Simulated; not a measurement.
# C3H8AlN: molecular dynamics, part 2 of 2

The plan is to follow the molecule's vibrations and see whether its bonds hold. The start is relaxed first. Runs: 40 steps of 3 fs under a Langevin thermostat at 500 K; 81 steps of 0.5 fs at constant energy, with velocities drawn for 500 K. SMILES of the start: C=[N][AlH][CH2]C.

RKS PBE0/STO-3G. Earlier steps stand in the parts before.

## 9. Frames from the trajectory

Positions (Å) and forces (eV/Å):

```xyz
13
time_fs=5.0 T=318 dE=0.2610
C     0.338    1.997    2.370   -0.417    0.463    1.167
N     0.856    1.410    1.386    0.523   -0.665   -1.183
Al    0.720   -0.134    0.561   -0.530   -0.899   -0.773
C    -0.550   -0.260   -0.938    1.038    0.513    1.468
C    -0.374   -1.479   -1.808   -0.257   -2.352   -0.300
H     0.698    3.013    2.638   -0.369    0.117    0.363
H    -0.446    1.559    3.052    0.272    0.435   -0.147
H     1.721   -1.204    0.935   -0.202    0.290   -0.079
H    -0.294    0.607   -1.577   -0.975    0.025    0.297
H    -1.587   -0.276   -0.572    0.052    0.834   -0.191
H    -0.536   -2.476   -1.285    0.538    1.353   -0.278
H    -1.111   -1.523   -2.632    0.290    0.338   -0.064
H     0.634   -1.455   -2.234    0.037   -0.452   -0.279
13
time_fs=10.0 T=391 dE=0.1561
C     0.323    1.992    2.377    0.378    0.327    0.187
N     0.865    1.401    1.385   -0.167    0.711    0.459
Al    0.734   -0.124    0.563   -1.380   -0.767   -1.410
C    -0.546   -0.264   -0.942    0.301    0.804    1.503
C    -0.398   -1.501   -1.807    1.530    0.245   -1.269
H     0.661    3.012    2.691   -0.232   -0.214   -0.058
H    -0.468    1.576    3.049    0.048    0.027   -0.128
H     1.724   -1.156    0.925    0.350   -0.335    0.099
H    -0.322    0.584   -1.589   -0.066    0.455   -0.220
H    -1.609   -0.132   -0.650    0.513   -0.098    0.126
H    -0.522   -2.428   -1.275   -0.235   -0.814    0.516
H    -1.092   -1.486   -2.655   -0.169   -0.119   -0.081
H     0.637   -1.506   -2.244   -0.872   -0.221    0.276
13
time_fs=15.0 T=304 dE=0.2821
C     0.315    1.991    2.386   -0.214   -0.500   -0.052
N     0.873    1.403    1.390   -0.405    1.125    1.033
Al    0.737   -0.122    0.554   -0.415   -1.009   -0.777
C    -0.531   -0.248   -0.923    0.522    1.086   -1.007
C    -0.407   -1.525   -1.823   -1.019   -0.891    1.880
H     0.588    3.002    2.742    0.317    0.227   -0.245
H    -0.509    1.587    3.039    0.294   -0.154   -0.383
H     1.777   -1.154    0.927   -0.291    0.212   -0.152
H    -0.376    0.619   -1.611    0.668   -0.430    0.320
H    -1.575   -0.015   -0.677   -0.170   -0.891    0.633
H    -0.545   -2.480   -1.187   -0.200    1.557   -1.423
H    -1.099   -1.472   -2.683   -0.115   -0.406    0.469
H     0.579   -1.605   -2.248    1.028    0.075   -0.295
13
time_fs=20.0 T=383 dE=0.1683
C     0.307    1.986    2.392   -0.698    0.483    0.751
N     0.874    1.422    1.409    0.288   -0.362   -0.686
Al    0.735   -0.127    0.537    0.051    0.182    0.167
C    -0.506   -0.218   -0.919   -0.358   -1.508   -0.682
C    -0.420   -1.547   -1.819    1.630    2.116   -0.383
H     0.569    3.022    2.741    0.027   -0.425   -0.186
H    -0.534    1.548    2.995    0.259    0.126   -0.049
H     1.784   -1.125    0.901   -0.023   -0.115   -0.041
H    -0.301    0.608   -1.596    0.002    0.498   -0.255
H    -1.559   -0.075   -0.578    0.649   -0.209   -0.232
H    -0.630   -2.419   -1.252   -0.308   -1.395    1.092
H    -1.143   -1.535   -2.642   -0.029    0.234   -0.147
H     0.620   -1.690   -2.270   -1.490    0.377    0.651
13
time_fs=25.5 T=209 dE=0.4204
C     0.290    1.987    2.406   -0.941   -1.399   -0.179
N     0.881    1.437    1.419    0.098   -0.770   -0.815
Al    0.734   -0.131    0.521    0.575    0.719    0.800
C    -0.477   -0.214   -0.935    1.286   -1.239   -1.170
C    -0.424   -1.541   -1.803   -4.019   -1.191    2.394
H     0.565    2.993    2.719    0.042    0.776    0.558
H    -0.563    1.502    2.981    0.627    0.663   -0.106
H     1.788   -1.125    0.864    0.066   -0.187    0.045
H    -0.234    0.654   -1.592   -0.833   -0.432    0.325
H    -1.465   -0.172   -0.512   -1.052    0.703   -0.130
H    -0.757   -2.496   -1.185    1.205    2.361   -1.109
H    -1.189   -1.542   -2.621    0.700    0.444    0.342
H     0.518   -1.720   -2.222    2.246   -0.447   -0.954
13
time_fs=30.5 T=261 dE=0.3468
C     0.268    1.977    2.413    0.998    0.655   -0.639
N     0.887    1.438    1.416   -0.744   -0.145    0.396
Al    0.738   -0.129    0.513    1.030    0.250    0.796
C    -0.441   -0.236   -0.964   -1.832    0.297    1.509
C    -0.459   -1.537   -1.767    3.639    2.230   -3.041
H     0.546    3.021    2.779   -0.235   -1.002   -0.349
H    -0.556    1.540    3.012   -0.160   -0.202    0.053
H     1.799   -1.162    0.838   -0.359    0.266   -0.011
H    -0.334    0.656   -1.570    0.186    0.177   -0.704
H    -1.477   -0.127   -0.522    0.945   -0.059   -0.496
H    -0.707   -2.338   -1.174   -1.020   -2.752    1.935
H    -1.147   -1.452   -2.600   -0.528   -0.219   -0.400
H     0.576   -1.777   -2.238   -1.920    0.506    0.953
13
time_fs=35.5 T=152 dE=0.5021
C     0.260    1.968    2.407   -0.450   -1.238    0.040
N     0.883    1.436    1.417   -0.576   -0.237    0.170
Al    0.750   -0.124    0.511    0.183    0.802    0.197
C    -0.426   -0.248   -0.974   -0.280    2.659    0.183
C    -0.463   -1.520   -1.758   -2.990   -2.297    1.637
H     0.509    2.948    2.800    0.517    1.091    0.070
H    -0.572    1.544    3.051    0.432   -0.215   -0.724
H     1.753   -1.163    0.818    0.304   -0.310    0.234
H    -0.397    0.637   -1.650    0.855   -0.572    0.148
H    -1.418   -0.081   -0.589   -1.042   -0.274    0.707
H    -0.753   -2.400   -1.020    0.301    1.891   -2.210
H    -1.171   -1.409   -2.613    0.162   -0.656    0.669
H     0.462   -1.780   -2.158    2.583   -0.645   -1.121
13
time_fs=40.5 T=262 dE=0.3459
C     0.252    1.950    2.400    0.311    1.157    0.826
N     0.869    1.429    1.420    0.193   -0.561   -0.706
Al    0.765   -0.113    0.512    0.385    0.016    0.078
C    -0.427   -0.217   -0.974   -1.606    0.178    0.664
C    -0.481   -1.534   -1.742    3.376    1.137   -2.395
H     0.543    2.984    2.797   -0.412   -1.018   -0.397
H    -0.563    1.477    2.992   -0.104    0.046    0.042
H     1.748   -1.206    0.843   -0.135    0.251    0.065
H    -0.290    0.549   -1.734    0.090    0.706    0.113
H    -1.473   -0.089   -0.558    1.049    0.269   -0.528
H    -0.806   -2.295   -1.139   -0.847   -2.881    2.245
H    -1.203   -1.492   -2.550   -0.158    0.187   -0.722
H     0.558   -1.827   -2.174   -2.142    0.512    0.715
```

On run 2: The temperature starts at 500 K and averages 255 K in the second half, where it ranges from 143 to 390 K; a mean near half the start is what vibrations about a minimum give, since they share energy equally between motion and strain. The total energy strays from its start by at most 0.82 meV/atom, 2.8 % of the mean kinetic energy, fair for a step of 0.5 fs. The bonding pattern survives the run.

## 10. Summary of results

What follows sums up all 2 parts.

| quantity | value |
| --- | --- |
| relaxation of the start | 20 moves, 0.985 eV lower |
| run 1: length | 40 steps of 3 fs |
| run 1: temperature, first and last step | 462 and 25877 K |
| run 1: temperature, second half | mean 1486246 K, from 25877 to 8021685 K |
| run 1: potential energy, second half | +4038 meV/atom from this run's first step |
| run 1: bonds formed or broken | 8 |
| run 2: length | 81 steps of 0.5 fs |
| run 2: temperature, first and last step | 500 and 262 K |
| run 2: temperature, second half | mean 255 K, from 143 to 390 K |
| run 2: potential energy, second half | +27 meV/atom from this run's first step |
| run 2: largest change of the total energy | 0.82 meV/atom |
| run 2: bonds formed or broken | 0 |

**Reading.** Mean temperatures of the second halves: none that means anything (unstable run), 255 K. Bonds changed in run 1 (an artefact of the unstable or too long step). Averages from a run of 40 fs with 13 atoms are rough. The nuclei move classically, without zero-point motion, which matters most for hydrogen. The basis is very small, so the numbers are rough.

Wall time of the runs with 13 atoms in the input: PBE0/STO-3G relaxation, 56 s; PBE0/STO-3G dynamics (2 runs), 2.4 to 8.1 min each. They ran on one thread of AMD EPYC 7B13 (Zen 3). Launch command: `dft run input.yaml --threads 1 --pin off --max-ram 2048MiB --backend cpu --events-out ev --progress --plain --runs-dir out`. This isn't a like-for-like benchmark. The hosts were shared with other jobs. The program was a development build.
